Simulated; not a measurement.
# Mn2AlCu3: a trial structure relaxed, part 4 of 4

Where does this trial cell of Mn2AlCu3 go when cell and atoms are let free?

DFT PBE, scalar-relativistic, plane waves, PAW. Earlier steps stand in the parts before.

### Step 5. Changing settings: hubbard.sites [{species: Mn, l: d, u_eff: 5.0}], hubbard.double_counting fll, dr2_threshold 1.0e-09

input.yaml reads:

```yaml
crystal:
  lattice:
    - [4.7317305319, 0.0, 0.0]
    - [-2.3658652659, 4.0977988445, 0.0]
    - [0.0, 0.0, 7.556224531]
  atoms:
    - { symbol: Mn, position: [0.0, 0.0, 0.6637922974], spin: 3.98 }
    - { symbol: Mn, position: [0.0, 0.0, 0.3362077026], spin: 3.98 }
    - { symbol: Al, position: [0.0, 0.0, 0.0] }
    - { symbol: Cu, position: [0.5, 0.0, 0.5] }
    - { symbol: Cu, position: [0.0, 0.5, 0.5] }
    - { symbol: Cu, position: [0.5, 0.5, 0.5] }
basis:
  ecutwfc: 420
kpoints:
  mp_grid: { grid: [12, 12, 6] }
hamiltonian:
  xc: pbe
  hubbard: { sites: [{ species: Mn, l: d, u_eff: 5.0 }], double_counting: fll }
scf:
  occupations: { method: gaussian, width: 0.1 }
  convergence: { dr2_threshold: 1.0e-09 }
output:
  forces: true
  eigenvalues: true
  stress: true
magnetization:
  spin_polarized: true
```

Command:

```sh
dft run input.yaml --threads 1 --pin off --max-ram 2560MiB --backend cpu --events-out ev --progress --plain --runs-dir out
```

Output:

```text
Warning: output.stress: scf.convergence.dr2_threshold = 1e-9 eV is looser than the 6e-10 eV advised for a printed stress (1e-10 eV for each atom of the cell: 6). What an SCF threshold leaves in a stress goes as its square root, and in the free energy as the threshold itself, and one threshold admits the most on a small cell: of the crystals measured, under no hybrid functional and no lock of the moments, on runs that ended without the residual-converged pass, on stresses that held no estimate of that error, the worst erred by over 100 MPa in a component at 1e-7 eV an atom and by under 5 at 1e-10. Set scf.convergence.dr2_threshold to 6e-10 eV or tighter. The threshold is an SCF's pass mark: one that does not reach it within its budget of iterations ends unconverged, or closes short of it on a stop that the run arms, and scf.convergence.dr2_threshold's page says what that costs each kind of run
Warning: RAYON_NUM_THREADS=1 ignored (pool sized by the plan → 1); use --threads N
Mn: projections on atomic orbitals take those of the free atom [Ne] 3s2 3p6 3d5 4s2, of charge +0.00 (hamiltonian.pseudopotentials.projection_atoms); the dataset's partial waves leave at most 9.0e-7 of an orbital's norm unspanned inside its sphere
Al: projections on atomic orbitals take those of the free atom [Ne] 3s2 3p1, of charge +0.00 (hamiltonian.pseudopotentials.projection_atoms); the dataset's partial waves leave at most 3.3e-8 of an orbital's norm unspanned inside its sphere
Cu: projections on atomic orbitals take those of the free atom [Ne] 3s2 3p6 3d10 4s1, of charge +0.00 (hamiltonian.pseudopotentials.projection_atoms); the dataset's partial waves leave at most 2.0e-6 of an orbital's norm unspanned inside its sphere
Engine: dft, x86_64-unknown-linux-gnu
Pseudopotentials: kind: paw
Pseudopotential: Mn, paw, valence charge 15, recommended cutoff 420 eV (normal), Mn.paw
Pseudopotential: Al, paw, valence charge 3, recommended cutoff 420 eV (normal), Al.paw
Pseudopotential: Cu, paw, valence charge 19, recommended cutoff 420 eV (normal), Cu.paw
Functional definition: PBE
  parameter kappa = 0.804
  parameter beta = 0.06672455060314922
  exchange = pbe_x(kappa = kappa, mu = beta*pi^2/3)
  correlation = pbe_c(beta = beta)
Crystal: 6 atoms, lattice volume = 146.513 Å³
Basis set: ecut = 420 eV, 2863 PW (Γ), exchange–correlation on 64×64×108 points (8 copies of the dense FFT grid, shifted against one another)
Bands: 59, of which v1, the nominal top of the filled ones, is band 45 counted from 1 (44 counted from 0)
Symmetry: 24 space group operations
Space group: P6/mmm (ITA 191), of the structure as read, at distance tolerance 5.3e-5 Å
Magnetic group: BNS 191.233 (UNI 1463), of the structure as read, at distance tolerance 5.3e-5 Å
k-points: 76 of 864
Non-local potential: Mn, projectors of the file, l = 0: 3, l = 1: 2, l = 2: 3, l = 3: 1
Non-local potential: Al, projectors of the file, l = 0: 2, l = 1: 2, l = 2: 1
Non-local potential: Cu, projectors of the file, l = 0: 3, l = 1: 2, l = 2: 3, l = 3: 1
PAW form: soft (Blöchl's): semilocal exchange-correlation on the pseudo side does not see the compensation charge
PAW one-centre angular grid: Mn, 590 points (default); XC on 64 Gauss nodes
PAW one-centre angular grid: Al, 110 points (default); XC on 64 Gauss nodes
PAW one-centre angular grid: Cu, 590 points (default); XC on 64 Gauss nodes
Initial density: superposition of atomic densities (chi_scale 0.1, normalization cell)
Starting moments: Σ|m| = 7.96 μB on 2 of 6 sites
Initial wavefunctions: pseudopotential atomic-orbital guess
Functional: x = pbe(κ = 0.804, μ = 0.2195149727645171), c = pbe(β = 0.06672455060314922)
SCF iter   1: F=—  HF=-28205.994475 eV  |F-HF|=—  |Δ(HF+E_count)|=         —  Δρ=1.20e-1 (↑9.22e-2 ↓1.20e-1)  dr2=5.04e1  dr2_m=6.01e-1  M=8.532 μB ∫|m|=8.977 μB  β_m=1.00  ethr=3.10e-3  ⟨swp⟩=6.4  Hψ=34250  notcnv=0  defer=22
preconditioner: auto → none  [metal: Δε(μ)=0.005 eV  Ē_g=6.118 eV  σ=0.100 eV  W_gap=0.03  n_scr=36 (ndim 8)  ℏωp=21.7 eV  f_vac=0.234  D(μ)=4.96/eV (n_scr^D=34)  sad-step TF]
SCF iter   2: F=—  HF=-28204.425286 eV  |F-HF|=—  |Δ(HF+E_count)|=    1.57e0  Δρ=5.46e-2 (↑2.87e-2 ↓5.46e-2)  dr2=7.88e0  dr2_m=6.36e-1  M=9.045 μB ∫|m|=9.525 μB  β_m=1.00  ethr=3.10e-3  ⟨swp⟩=3.2  Hψ=23080  notcnv=0  defer=732
SCF iter   3: F=—  HF=-28202.621532 eV  |F-HF|=—  |Δ(HF+E_count)|=    1.80e0  Δρ=1.98e-2 (↑1.33e-2 ↓1.98e-2)  dr2=2.61e0  dr2_m=2.32e-2  M=9.107 μB ∫|m|=9.939 μB  β_m=1.00  ethr=3.10e-3  ⟨swp⟩=3.0  Hψ=19069  notcnv=0  defer=695
SCF iter   4: F=—  HF=-28202.499657 eV  |F-HF|=—  |Δ(HF+E_count)|=   1.22e-1  Δρ=7.98e-3 (↑7.98e-3 ↓7.70e-3)  dr2=3.26e-1  dr2_m=7.17e-3  M=8.987 μB ∫|m|=9.935 μB  β_m=1.00  ethr=2.90e-3  ⟨swp⟩=2.2  Hψ=11805  notcnv=0  defer=692
SCF iter   5: F=—  HF=-28202.537837 eV  |F-HF|=—  |Δ(HF+E_count)|=   3.82e-2  Δρ=8.64e-3 (↑8.64e-3 ↓6.60e-3)  dr2=3.27e-1  dr2_m=5.01e-3  M=8.903 μB ∫|m|=9.975 μB  β_m=0.30  ethr=3.62e-4  ⟨swp⟩=2.1  Hψ=14353  notcnv=0  defer=694
Mixer restart at iter 5: flushing history
spin-set hold released at iteration 5 (site moments contracting): the magnetisation degrees of freedom join the quasi-Newton model from the next iteration; the mixer history was flushed
SCF iter   6: F=—  HF=-28202.654552 eV  |F-HF|=—  |Δ(HF+E_count)|=   1.17e-1  Δρ=1.17e-2 (↑9.76e-3 ↓1.17e-2)  dr2=6.66e-1  dr2_m=7.27e-3  M=9.152 μB ∫|m|=10.023 μB  β_m=0.24  ethr=3.62e-4  ⟨swp⟩=2.5  Hψ=14731  notcnv=0  defer=699
SCF iter   7: F=—  HF=-28202.587813 eV  |F-HF|=—  |Δ(HF+E_count)|=   6.67e-2  Δρ=1.97e-3 (↑1.97e-3 ↓1.88e-3)  dr2=2.12e-2  dr2_m=3.68e-3  M=9.003 μB ∫|m|=10.033 μB  β_m=0.28  ethr=3.62e-4  ⟨swp⟩=2.0  Hψ=13570  notcnv=0  defer=699
SCF iter   8: F=—  HF=-28202.634035 eV  |F-HF|=—  |Δ(HF+E_count)|=   4.62e-2  Δρ=2.72e-3 (↑2.72e-3 ↓1.68e-3)  dr2=2.65e-2  dr2_m=3.70e-3  M=9.060 μB ∫|m|=10.039 μB  β_m=0.22  ethr=2.36e-5  ⟨swp⟩=1.9  Hψ=12824  notcnv=0  defer=699
SCF iter   9: F=—  HF=-28202.660750 eV  |F-HF|=—  |Δ(HF+E_count)|=   2.67e-2  Δρ=1.33e-3 (↑1.33e-3 ↓9.28e-4)  dr2=5.31e-4  dr2_m=1.54e-3  M=9.060 μB ∫|m|=10.071 μB  β_m=0.36  ethr=2.36e-5  ⟨swp⟩=2.0  Hψ=10981  notcnv=0  defer=697
SCF iter  10: F=—  HF=-28202.666158 eV  |F-HF|=—  |Δ(HF+E_count)|=   5.41e-3  Δρ=6.76e-4 (↑3.75e-4 ↓6.76e-4)  dr2=4.15e-4  dr2_m=3.13e-4  M=9.091 μB ∫|m|=10.094 μB  β_m=0.45  ethr=5.90e-7  ⟨swp⟩=2.1  Hψ=16138  notcnv=0  defer=697
SCF iter  11: F=—  HF=-28202.666492 eV  |F-HF|=—  |Δ(HF+E_count)|=   3.34e-4  Δρ=3.35e-4 (↑1.65e-4 ↓3.35e-4)  dr2=1.67e-4  dr2_m=5.37e-5  M=9.096 μB ∫|m|=10.097 μB  β_m=0.72  ethr=4.62e-7  ⟨swp⟩=2.0  Hψ=11948  notcnv=0  defer=697
SCF iter  12: F=—  HF=-28202.666593 eV  |F-HF|=—  |Δ(HF+E_count)|=   1.01e-4  Δρ=2.11e-4 (↑1.80e-4 ↓2.11e-4)  dr2=1.66e-4  dr2_m=3.18e-6  M=9.100 μB ∫|m|=10.100 μB  β_m=0.80  ethr=1.85e-7  ⟨swp⟩=2.1  Hψ=12363  notcnv=0  defer=697
SCF iter  13: F=—  HF=-28202.666583 eV  |F-HF|=—  |Δ(HF+E_count)|=   9.57e-6  Δρ=8.48e-5 (↑6.53e-5 ↓8.48e-5)  dr2=2.02e-5  dr2_m=7.84e-7  M=9.102 μB ∫|m|=10.101 μB  β_m=0.78  ethr=1.84e-7  ⟨swp⟩=1.4  Hψ=8622  notcnv=0  defer=697
SCF iter  14: F=—  HF=-28202.666583 eV  |F-HF|=—  |Δ(HF+E_count)|=   1.49e-7  Δρ=1.73e-5 (↑1.73e-5 ↓1.50e-5)  dr2=6.35e-7  dr2_m=2.79e-7  M=9.104 μB ∫|m|=10.101 μB  β_m=0.84  ethr=2.24e-8  ⟨swp⟩=2.0  Hψ=12001  notcnv=0  defer=697
SCF iter  15: F=—  HF=-28202.666584 eV  |F-HF|=—  |Δ(HF+E_count)|=   7.14e-7  Δρ=9.95e-6 (↑7.53e-6 ↓9.95e-6)  dr2=2.79e-7  dr2_m=8.18e-8  M=9.105 μB ∫|m|=10.101 μB  β_m=0.92  ethr=7.05e-10  ⟨swp⟩=2.0  Hψ=12452  notcnv=0  defer=698
SCF iter  16: F=—  HF=-28202.666584 eV  |F-HF|=—  |Δ(HF+E_count)|=   3.29e-7  Δρ=2.55e-6 (↑2.02e-6 ↓2.55e-6)  dr2=2.72e-8  dr2_m=3.64e-9  M=9.105 μB ∫|m|=10.101 μB  β_m=0.83  ethr=3.10e-10  ⟨swp⟩=2.6  Hψ=13344  notcnv=0  defer=698
SCF iter  17: F=—  HF=-28202.666584 eV  |F-HF|=—  |Δ(HF+E_count)|=   3.16e-8  Δρ=3.29e-6 (↑3.29e-6 ↓2.67e-6)  dr2=1.72e-7  dr2_m=4.26e-10  M=9.106 μB ∫|m|=10.102 μB  β_m=0.83  ethr=3.02e-11  ⟨swp⟩=2.5  Hψ=13518  notcnv=0  defer=698
SCF iter  18: F=—  HF=-28202.666584 eV  |F-HF|=—  |Δ(HF+E_count)|=   2.07e-8  Δρ=1.21e-6 (↑1.21e-6 ↓1.01e-6)  dr2=7.63e-9  dr2_m=3.59e-10  M=9.106 μB ∫|m|=10.101 μB  β_m=0.77  ethr=3.02e-11  ⟨swp⟩=2.0  Hψ=12095  notcnv=0  defer=698
SCF iter  19: F=—  HF=-28202.666584 eV  |F-HF|=—  |Δ(HF+E_count)|=  8.84e-10  Δρ=5.64e-7 (↑3.27e-7 ↓5.64e-7)  dr2=1.47e-9  dr2_m=9.71e-11  M=9.106 μB ∫|m|=10.101 μB  β_m=0.59  ethr=8.48e-12  ⟨swp⟩=2.0  Hψ=11852  notcnv=0  defer=698
SCF iter  20: F=-28202.666584 eV  HF=-28202.666584 eV  |F-HF|=1.82e-11  |Δ(HF+E_count)|=  3.64e-12  Δρ=1.50e-7 (↑1.31e-7 ↓1.50e-7)  dr2=8.79e-11  dr2_m=1.36e-11  M=9.106 μB ∫|m|=10.101 μB  ethr=1.11e-12  ⟨swp⟩=11.2  Hψ=35719  notcnv=0
SCF 1 converged in 20 iterations: F = -28202.666584 eV  dr2 = 8.79e-11
WARN: an SCF from antiferromagnetic starting moments (-4.43, 4.43, 0.00, 0.00, 0.00, 0.00 Bohr magnetons, atom by atom) was not made, by what the run has read of turns of its moments that order reads lower: the deck asks for what bars it, or types moments that do (magnetization.spin_polarized, in the input reference, names some of the keys), or the run goes by scf.lower_state_search: light, the default, which as a rule tries one only behind a close that has lost an order of both signs, or on which an open d or half-filled 4f shell of a PAW file has lost a moment that was set nearer to Hund's than to what is left; or, under a Hubbard U, one that names an f shell that the input leaves bare beside given moments, or a larger moment for a shell of low spin that is given one. standard, with a start from the atoms, tries one behind each close (in a relaxation, ahead of its steps or at their end). To set out from that order, type those moments (crystal.atoms[].spin; where shells were raised to Hund's moment, beside crystal.symmetry.detect: false) under scf.lower_state_search: light. The bands of the close that named these starting moments, or of the one ahead of a search that led to it (under cold or Methfessel-Paxton smearing those of the Gaussian ahead of it) read a cost of -70.46 meV for the turn to them, carried on from a small turn (-70.46 by the pairs of d shells alone)
SCF converged after 20 iterations
Magnetization: 9.1057 μB (49.5528 up, 40.4472 down)
Absolute magnetization: 10.1082 μB (∫|ρ↑−ρ↓|, with the PAW one-centre terms)
Spin contamination: 0.6488 ħ² per cell (⟨S²⟩ above its minimum at these occupations)
Per-site moments (μB) at R_I (Å): [(4.264473805335966, 1.0210623848722502), (4.264473805335966, 1.0210623848722502), (-0.06876050067805199, 1.047940117082625), (0.050838511072043416, 0.9759194222058214), (0.05083851107204438, 0.9759194222058214), (0.05083851107204419, 0.9759194222058214)]
Free energy (F): -28202.666584 eV
Harris-Foulkes:  -28202.666584 eV  (|F-HF|=1.82e-11)
Internal energy: -28202.646253 eV  (E = F + TS)
E sigma→0 (E₀):  -28202.656419 eV
Entropy (-TS):   -0.020331 eV (-3.389 meV/atom)
Fermi energy:    6.518645 eV
--- Per-component energies (eV) ---
  E_band       = -2445.172483
  E_kinetic    = 1511.166714
  E_local      = -34019.742545  (includes V_loc(G=0)·N_el)
  E_nonlocal   = 1676.910493
  E_hartree    = 15511.420701
  E_xc         = -526.060149
  E_vxc        = -653.342058  (∫ρ·V_xc dr)
  E_hubbard    = 1.774997  (on-site DFT+U / exact-exchange correction)
  E_vhub       = -22.863710  (the Hubbard potential's part of the band-sum identity)
  E_paw        = -8060.281983  (= ΣΔE_a)
  E_vpaw       = -1960.144024  (= ΣTr[D̂ρ^β])
  E_aug_tail   = 0.000762  (compensation charges beyond the density's cutoff)
  E_ewald      = -4297.835243
  E_smearing   = -0.020331  (= −TS)
  E_closure    = -0.000000  (closes the sum)
  Σ components = -28202.666584   (vs F -28202.666584, Δ=0.00e0)
--- Forces (eV/Å), atoms counted from 1 ---
  atom   1  Mn     0.00000000     0.00000000     1.44318308
  atom   2  Mn     0.00000000     0.00000000    -1.44318308
  atom   3  Al     0.00000000     0.00000000     0.00000000
  atom   4  Cu    -0.00000000     0.00000000     0.00000000
  atom   5  Cu    -0.00000000     0.00000000     0.00000000
  atom   6  Cu     0.00000000     0.00000000     0.00000000
  max |Σ_I F_I| component: 4.44e-16 eV/Å
--- Stress (GPa, compression-positive) ---
        2.842133       0.000000       0.000000
        0.000000       2.842133       0.000000
        0.000000       0.000000       9.929482
  P = ⅓ Tr σ = 5.2046 GPa (52.046 kbar)
--- Band table (eV; the first three rows and the last of 152) ---
  k-point 0 ↑: bands = ["-106.2464", "-106.2276", "-106.2276", "-76.1955", "-76.1710", "-63.7413", "-63.7369", "-63.7369", "-63.6580", "-63.5728", "-63.5728", "-63.4779", "-63.4594", "-63.4594", "-44.9942", "-44.9243", "-44.9243", "-44.9040", "-44.9040", "-44.8004", "-1.4774", "-0.6434", "-0.4429", "-0.4429", "-0.1837", "-0.1837", "0.3468", "0.3468", "0.5809", "0.7079", "0.7079", "1.6617", "1.8694", "2.5713", "2.5713", "2.7228", "3.1360", "3.1360", "3.3343", "3.7843", "4.0978", "4.0978", "4.2275", "4.5005", "4.5005", "4.5215", "4.5215", "5.1295", "7.2915", "7.2915", "7.8954", "9.7835", "10.2425", "10.2425", "11.1104", "11.8805", "11.8805", "12.0398", "12.4095"]
  k-point 1 ↑: bands = ["-106.2463", "-106.2276", "-106.2276", "-76.1955", "-76.1710", "-63.7413", "-63.7369", "-63.7369", "-63.6580", "-63.5728", "-63.5728", "-63.4779", "-63.4594", "-63.4594", "-44.9941", "-44.9243", "-44.9243", "-44.9040", "-44.9040", "-44.8004", "-1.4446", "-0.6347", "-0.4414", "-0.4414", "-0.1832", "-0.1832", "0.3462", "0.3462", "0.5311", "0.7066", "0.7066", "1.6372", "1.7310", "2.5713", "2.5713", "2.7227", "3.1348", "3.1348", "3.2174", "4.0979", "4.0979", "4.2275", "4.2856", "4.5005", "4.5005", "4.5214", "4.5214", "5.1295", "7.3543", "7.3543", "7.8968", "9.0159", "9.9747", "9.9747", "11.2464", "11.9099", "11.9099", "12.2758", "12.7575"]
  k-point 2 ↑: bands = ["-106.2463", "-106.2276", "-106.2276", "-76.1954", "-76.1708", "-63.7413", "-63.7369", "-63.7369", "-63.6580", "-63.5728", "-63.5728", "-63.4779", "-63.4595", "-63.4595", "-44.9941", "-44.9243", "-44.9243", "-44.9040", "-44.9040", "-44.8005", "-1.3741", "-0.6108", "-0.4384", "-0.4384", "-0.1824", "-0.1824", "0.3451", "0.3451", "0.4052", "0.7040", "0.7040", "1.4541", "1.6816", "2.5714", "2.5714", "2.7226", "3.1324", "3.1324", "3.1558", "4.0981", "4.0981", "4.2275", "4.5006", "4.5006", "4.5214", "4.5214", "5.1295", "5.2400", "7.5013", "7.5013", "7.7486", "7.8997", "9.5331", "9.5331", "11.3648", "11.9807", "11.9807", "12.0202", "13.1918"]
  k-point 75 ↓: bands = ["-106.1222", "-106.1222", "-106.1133", "-71.4245", "-71.3964", "-63.5909", "-63.5909", "-63.5855", "-63.5390", "-63.5390", "-63.4994", "-63.3701", "-63.3701", "-63.3607", "-40.3749", "-40.2158", "-40.2158", "-40.1913", "-40.1913", "-40.1588", "1.7470", "1.7470", "1.8158", "2.0443", "2.7951", "2.8866", "2.8866", "3.1653", "3.2765", "3.2765", "3.7840", "3.7840", "3.8043", "3.8043", "4.0435", "4.0435", "4.1385", "4.4165", "4.7453", "6.2161", "6.2161", "6.5803", "8.2965", "8.2965", "8.4260", "9.0201", "9.0252", "9.0252", "9.1014", "9.1014", "9.9443", "9.9443", "10.4397", "10.4397", "11.2216", "12.0741", "12.0741", "14.0767", "14.0767"]
Occupation matrices written to <dir>
```

Caution: the run may have ended on a state that is not the lowest.

It took 74 s on 1 thread of Intel Xeon 6975P-C (Granite Rapids), shared host; peak memory 1.4 GiB.

| run | ending | energy change | pressure (GPa) | gap (eV) | abs. moment (μB) | force (eV/Å) | cycles | time |
| --- | --- | --- | --- | --- | --- | --- | --- | --- |
| step 4 | converged | 0 | 0.0 | 0.00 | 8.75 | 0.00 | - | 4.3 min |
| variant | converged | +487.4 meV/atom (U changed: no physical gain or loss) | 5.2 | 0.00 | 10.11 | 1.44 | 20 | 74 s |

Changing the Hubbard U and convergence setting moves the energy by +487.4 meV/atom, and the pressure goes from 0.0 to 5.2 GPa, the absolute moment goes from 8.75 to 10.11 μB and the largest force goes from 0.00 to 1.44 eV/Å. The U term adds an energy of its own, so the shift says nothing about which run is better. U shifts the shell's levels, filled ones down and empty ones up and enlarges the moments.

### Step 6. What came out

The summary covers parts 1 to 4. Changes of volume or cell count from the first structure of part 1.

```
                              quantity                                                                       value
symmetry at the end (tolerance 0.05 Å)                                                space group P6/mmm (No. 191)
                     conventional cell  a = 4.732 Å, b = 4.732 Å, c = 7.556 Å, α = 90.00°, β = 90.00°, γ = 120.00°
                                volume                                                               24.42 Å³/atom
              energy over the elements                                                               +0.86 eV/atom
                       gap on the mesh                                                                none (metal)
                          total moment                                                                7.76 μB/cell
```

What this shows: The space group P6/mmm (No. 191) is kept, and the volume per atom grows by 49.6 % from the first guess. The formation energy is positive, so the separate elements lie lower. No finished test with a distortion of lower symmetry is shown, so the end may be a saddle point. Other magnetic orders were not searched.
